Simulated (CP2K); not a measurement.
**SiCNCl2 (SMILES N#C[Si](Cl)Cl): UB3LYP/6-31G(d) (spherical functions)**

What is the energy change on altering one bond length of SiCNCl2 at UB3LYP/6-31G* (spherical functions)? 

Program for the calculation: CP2K 2026.2.

9 further runs of the same task are left out: 6 that didn't finish, 3 set aside as unsound or not needed. Runs told in other sessions of the task aren't counted.

### Step 1. The molecule

SiCNCl2: 5 atoms, total charge 0, spin state doublet. SMILES: `N#C[Si](Cl)Cl`. The shape is that of a PBE0-D4/def2-TZVP optimisation.

Bond lengths: N1–C2 1.153 Å, C2–Si3 1.837 Å, Si3–Cl4 2.030 Å, Si3–Cl5 2.030 Å. Angles: N1–C2–Si3 173.8°, C2–Si3–Cl4 108.0°, C2–Si3–Cl5 108.0°, Cl4–Si3–Cl5 112.0°.

### Step 2. The energy at UB3LYP/6-31G(d) (spherical functions)

molecule.inp

```
&GLOBAL
  PROJECT_NAME molecule
  RUN_TYPE ENERGY
  PRINT_LEVEL MEDIUM
&END GLOBAL
&FORCE_EVAL
  METHOD Quickstep
  &DFT
    BASIS_SET_FILE_NAME ./6_31gs.basis
    POTENTIAL_FILE_NAME POTENTIAL
    CHARGE 0
    MULTIPLICITY 2
    LSD T
    # Quickstep
    &QS
      METHOD GAPW
      EPS_DEFAULT 1.0E-10
    &END QS
    &MGRID
      CUTOFF 280
      REL_CUTOFF 50
      NGRIDS 4
    &END MGRID
    # isolated system
    &POISSON
      PERIODIC NONE
      POISSON_SOLVER MULTIPOLE
    &END POISSON
    # self-consistent field
    &SCF
      SCF_GUESS ATOMIC
      EPS_SCF 1.0E-07
      MAX_SCF 60
      ADDED_MOS 3
      &DIAGONALIZATION
        ALGORITHM STANDARD
      &END DIAGONALIZATION
      &MIXING
        METHOD DIRECT_P_MIXING
        ALPHA 0.4
      &END MIXING
    &END SCF
    &XC
      &XC_FUNCTIONAL
        &HYB_GGA_XC_B3LYP
        &END HYB_GGA_XC_B3LYP
      &END XC_FUNCTIONAL
      &HF
        FRACTION 0.2
        &SCREENING
          EPS_SCHWARZ 1.0E-10
          SCREEN_ON_INITIAL_P F
        &END SCREENING
        &INTERACTION_POTENTIAL
          POTENTIAL_TYPE COULOMB
        &END INTERACTION_POTENTIAL
        &MEMORY
          MAX_MEMORY 1050
        &END MEMORY
      &END HF
    &END XC
    # extra output
    &PRINT
      &MOMENTS
        PERIODIC F
        REFERENCE COM
        MAX_MOMENT 1
      &END MOMENTS
      &MO ON
        ENERGIES T
        OCCUPATION_NUMBERS T
        NDIGITS 6
        &EACH
          QS_SCF 0
        &END EACH
        ADD_LAST NUMERIC
      &END MO
      &LOWDIN ON
      &END LOWDIN
      &HIRSHFELD OFF
      &END HIRSHFELD
      &MO_MOLDEN ON
        NDIGITS 8
      &END MO_MOLDEN
    &END PRINT
  &END DFT
  # atoms, cell and kinds
  &SUBSYS
    &CELL
      ABC [angstrom] 10.2 10.5 9.5
      PERIODIC NONE
    &END CELL
    &COORD
      N      6.677250     3.502450     5.995700
      C      6.155450     4.112750     5.167800
      Si     5.455850     5.005850     3.722400
      Cl     3.522750     4.426450     3.504300
      Cl     5.616750     6.997550     4.079400
    &END COORD
    &KIND N
      BASIS_SET 6-31Gs
      POTENTIAL ALL
      LEBEDEV_GRID 194
      RADIAL_GRID 100
    &END KIND
    &KIND C
      BASIS_SET 6-31Gs
      POTENTIAL ALL
      LEBEDEV_GRID 194
      RADIAL_GRID 100
    &END KIND
    &KIND Si
      BASIS_SET 6-31Gs
      POTENTIAL ALL
      LEBEDEV_GRID 194
      RADIAL_GRID 100
    &END KIND
    &KIND Cl
      BASIS_SET 6-31Gs
      POTENTIAL ALL
      LEBEDEV_GRID 194
      RADIAL_GRID 100
    &END KIND
  &END SUBSYS
&END FORCE_EVAL
```

The run is started by

```
$ OMP_NUM_THREADS=1 cp2k.psmp -i molecule.inp -o molecule.out
```

Output, shortened:

```text
CP2K| version string:                                       CP2K version 2026.2
[...]
 GLOBAL| Method name                                                        CP2K
[...]
 GLOBAL| Run type                                                         ENERGY
[...]
 DFT| Spin unrestricted (spin-polarized) Kohn-Sham calculation               UKS
 DFT| Multiplicity                                                             2
[...]
 DFT| Charge                                                                   0
[...]
 FUNCTIONAL| HYB_GGA_XC_B3LYP:
[...]
 QS| Method:                                                                GAPW
[...]
 QS| Density cutoff [a.u.]:                                                140.0
[...]
 QS| Relative density cutoff [a.u.]:                                        25.0
[...]
                             - Atoms:                                          5
[...]
                             - Spherical basis functions:                     82
[...]
 Number of electrons:                                                         31
[...]
     1 P_Mix/Diag. 0.40E+00    6.9     0.21237303     -1303.4951394447 -1.30E+03
[...]
    26 DIIS/Diag.  0.98E-07    2.1     0.00000003     -1302.7669969156 -2.27E-13
  *** SCF run converged in    26 steps ***
[...]
  Overlap energy of the core charge distribution:               0.00002911716879
  Self energy of the core charge distribution:               -600.25758340038192
  Core Hamiltonian energy:                                   -707.85851070690342
  Hartree energy:                                             103.35082856745326
  Exchange-correlation energy:                                -14.05685452617413
  Hartree-Fock Exchange energy:                               -17.45628175389326
[...]
  Ideal and single determinant S**2 :                    0.750000       0.751971
[...]
                     Mulliken Population Analysis
 #  Atom  Element  Kind  Atomic population (alpha,beta) Net charge  Spin moment
       1     N        1         3.633226     3.564463    -0.197688     0.068763
       2     C        2         2.995775     2.986793     0.017432     0.008982
       3     Si       3         7.138898     6.378092     0.483010     0.760806
       4     Cl       4         8.616184     8.535532    -0.151716     0.080651
       5     Cl       4         8.615918     8.535121    -0.151038     0.080797
 # Total charge and spin       31.000000    30.000000    -0.000000     1.000000
[...]
  Dipole moment [Debye]
    X= -0.4630889E+00 Y=  0.8320639E+00 Z= -0.2028610E+01  Total=      2.2409906
 ENERGY| Total FORCE_EVAL ( QS ) energy [hartree]          -1302.766996915627033
[...]
```

Run time: 60 s. Hardware: 1 thread of Arm Neoverse V2, shared host; peak memory 0.72 GiB.

### Step 3. The distorted shape at the same level

run.inp

```
&GLOBAL
    PROJECT_NAME run
    RUN_TYPE ENERGY
    PRINT_LEVEL MEDIUM
&END GLOBAL
&FORCE_EVAL
    METHOD Quickstep
    &DFT
        BASIS_SET_FILE_NAME ./6_31gs.basis
        POTENTIAL_FILE_NAME POTENTIAL
        CHARGE 0
        MULTIPLICITY 2
        UKS T
        &QS
            METHOD GAPW
            EPS_DEFAULT 1.0E-10
        &END QS
        ! plane-wave cutoff in Ry
        &MGRID
            CUTOFF 280
            REL_CUTOFF 50
            NGRIDS 4
        &END MGRID
        ! cluster boundary conditions
        &POISSON
            PERIODIC NONE
            POISSON_SOLVER MULTIPOLE
        &END POISSON
        &SCF
            SCF_GUESS ATOMIC
            EPS_SCF 1.0E-06
            MAX_SCF 80
            ADDED_MOS 3
            LEVEL_SHIFT 0.3
            &DIAGONALIZATION
                ALGORITHM STANDARD
            &END DIAGONALIZATION
            &MIXING
                METHOD DIRECT_P_MIXING
                ALPHA 0.4
            &END MIXING
        &END SCF
        &XC
            &XC_FUNCTIONAL
                &HYB_GGA_XC_B3LYP
                &END HYB_GGA_XC_B3LYP
            &END XC_FUNCTIONAL
            ! exact exchange
            &HF
                FRACTION 0.2
                &SCREENING
                    EPS_SCHWARZ 1.0E-10
                    SCREEN_ON_INITIAL_P F
                &END SCREENING
                &INTERACTION_POTENTIAL
                    POTENTIAL_TYPE COULOMB
                &END INTERACTION_POTENTIAL
                &MEMORY
                    MAX_MEMORY 1050
                &END MEMORY
            &END HF
        &END XC
        &PRINT
            &MOMENTS
                PERIODIC F
                REFERENCE COM
                MAX_MOMENT 1
            &END MOMENTS
            &MO ON
                ENERGIES T
                OCCUPATION_NUMBERS T
                NDIGITS 6
                &EACH
                    QS_SCF 0
                &END EACH
                ADD_LAST NUMERIC
            &END MO
            &LOWDIN ON
            &END LOWDIN
            &HIRSHFELD OFF
            &END HIRSHFELD
        &END PRINT
    &END DFT
    ! structure
    &SUBSYS
        ! vacuum box
        &CELL
            ABC [angstrom] 10.4 10.8 9.9
            PERIODIC NONE
        &END CELL
        &COORD
            N      6.907702     3.499872     6.402679
            C      6.124998     4.415328     5.160821
            Si     5.425398     5.308428     3.715421
            Cl     3.492298     4.729028     3.497321
            Cl     5.586298     7.300128     4.072421
        &END COORD
        &KIND N
            BASIS_SET 6-31Gs
            POTENTIAL ALL
            LEBEDEV_GRID 194
            RADIAL_GRID 100
        &END KIND
        &KIND C
            BASIS_SET 6-31Gs
            POTENTIAL ALL
            LEBEDEV_GRID 194
            RADIAL_GRID 100
        &END KIND
        &KIND Si
            BASIS_SET 6-31Gs
            POTENTIAL ALL
            LEBEDEV_GRID 194
            RADIAL_GRID 100
        &END KIND
        &KIND Cl
            BASIS_SET 6-31Gs
            POTENTIAL ALL
            LEBEDEV_GRID 194
            RADIAL_GRID 100
        &END KIND
    &END SUBSYS
&END FORCE_EVAL
```

The run is started by

```
$ OMP_NUM_THREADS=1 cp2k.psmp -i run.inp -o run.out
```

Output, shortened:

```text
CP2K| version string:                                       CP2K version 2026.2
[...]
 GLOBAL| Method name                                                        CP2K
[...]
 GLOBAL| Run type                                                         ENERGY
[...]
 DFT| Spin unrestricted (spin-polarized) Kohn-Sham calculation               UKS
 DFT| Multiplicity                                                             2
[...]
 DFT| Charge                                                                   0
[...]
 FUNCTIONAL| HYB_GGA_XC_B3LYP:
[...]
 QS| Method:                                                                GAPW
[...]
 QS| Density cutoff [a.u.]:                                                140.0
[...]
 QS| Relative density cutoff [a.u.]:                                        25.0
[...]
                             - Atoms:                                          5
[...]
                             - Spherical basis functions:                     82
[...]
 Number of electrons:                                                         31
[...]
     1 P_Mix/Diag. 0.40E+00    7.0     0.20492753     -1302.8664482947 -1.30E+03
[...]
    51 DIIS/Diag.  0.46E-06    2.3     0.00000081     -1302.5564217443 -9.09E-12
  *** SCF run converged in    51 steps ***
[...]
  Overlap energy of the core charge distribution:               0.00000003739922
  Self energy of the core charge distribution:               -600.25758340038192
  Core Hamiltonian energy:                                   -708.53445070175599
  Hartree energy:                                             104.08997375456291
  Exchange-correlation energy:                                -13.87660132581823
  Hartree-Fock Exchange energy:                               -17.40861031283702
[...]
  Ideal and single determinant S**2 :                    0.750000       1.743288
[...]
  Dipole moment [Debye]
    X= -0.6896392E-01 Y=  0.3834550E+00 Z= -0.1464920E+01  Total=      1.5158440
 ENERGY| Total FORCE_EVAL ( QS ) energy [hartree]          -1302.556421744331374
[...]
```

Wall time 2.1 min (1 thread of Arm Neoverse V2, shared host); peak memory 0.8 GiB.

### Step 4. What came out

At UB3LYP/6-31G* (spherical functions):

| quantity | value |
| --- | --- |
| first shape: total energy | -1302.76700 Eh |
| first shape: dipole moment | 2.24 D |
| first shape: HOMO energy (highest over α and β) | -7.15 eV |
| first shape: LUMO energy (lowest over α and β) | -4.21 eV |
| first shape: ⟨S²⟩ | 0.752 |
| distorted shape: total energy | -1302.55642 Eh |
| distorted shape: dipole moment | 1.52 D |
| distorted shape: HOMO energy (highest over α and β) | -7.08 eV |
| distorted shape: LUMO energy (lowest over α and β) | -4.05 eV |
| distorted shape: ⟨S²⟩ | 1.743 |
| energy change with the N1–C2 bond stretched from 1.153 to 1.730 Å | 5.730 eV |

With the N1–C2 bond stretched from 1.153 to 1.730 Å the energy rises by 5.73 eV (132 kcal/mol). The first shape isn't relaxed at this level, so the change isn't measured from a minimum. ⟨S²⟩ (distorted shape) is 1.74 where a pure doublet has 0.75: the reference is spin-contaminated.
